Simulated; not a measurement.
Crystal: NiO2.

```
CELL_PARAMETERS angstrom
1.40213 0.80952 6.97429
-1.40213 0.80952 6.97429
0.00000 -1.61904 6.97429
ATOMIC_POSITIONS crystal
Ni 0.00000 0.00000 0.00000
O 0.37879 0.37879 0.37879
O 0.62121 0.62121 0.62121
```

The cell comes from a database or a generator and needn't be the stable form of this composition.

| Item | Value |
| --- | --- |
| Program | unnamed code |
| Task | single point |
| Functional | PBEsol |
| Potentials or basis | built-in PAW |
| Cutoff | 420 eV (not typed: the program's choice for these potentials) |
| k mesh | 11 × 11 × 11 |
| Occupations | fermi-dirac, width 0.05 eV |
| Spin | collinear spin, ferromagnetic start |
| Starting moments | [1.0, 0.0, 0.0] μB |

On this cell: pressure -3.8 GPa; largest force 0.502 eV/Å; net moment 0.00 μB per cell; band gap on the k mesh 1.25 eV, indirect (least direct gap 1.52 eV).

The same run follows on a disturbed copy (atoms moved at random, drawn with an rms of 0.05 Å):

```
CELL_PARAMETERS angstrom
1.40213 0.80952 6.97429
-1.40213 0.80952 6.97429
0.00000 -1.61904 6.97429
ATOMIC_POSITIONS crystal
Ni 0.99275 0.01560 0.99913
O 0.39311 0.37454 0.36682
O 0.61628 0.61264 0.62992
```

Q: What does the disturbed cell give?

A: The energy moves by +45.6 meV/atom; pressure -3.8 GPa; largest force 2.588 eV/Å; net moment 0.00 μB per cell; band gap on the k mesh 1.11 eV, indirect (least direct gap 1.32 eV).

Forces in eV/Å, atoms in the order of the input:
```
Ni   1.173  0.009 -2.307
O   -0.843 -0.340  0.601
O   -0.330  0.331  1.705
```

Stress tensor (GPa, compression positive):
```
-2.94  0.77 -1.36
 0.77 -4.41 -2.17
-1.36 -2.17 -4.19
```

Caveats: odd divisions of the mesh miss points on the zone boundary, where band edges often lie, so the gap on the mesh can be too wide; the PAW data sets come from PBE, with cores solved anew for the run's functional, which leaves a small shift of forces and pressure; the starting moments weren't kept.

A k mesh can miss the band edges.

Of two timed runs behind this (PBEsol single point; inputs of 3 atoms), the shorter needed 27 s of wall time and the longer 2 min, on one thread of Intel Xeon at 2.3 GHz. Launch command: `dft run input.yaml --threads 1 --pin off --max-ram 3584MiB --backend cpu --events-out ev --progress --plain --runs-dir out`. The hosts were shared with other jobs. The program was a development build.
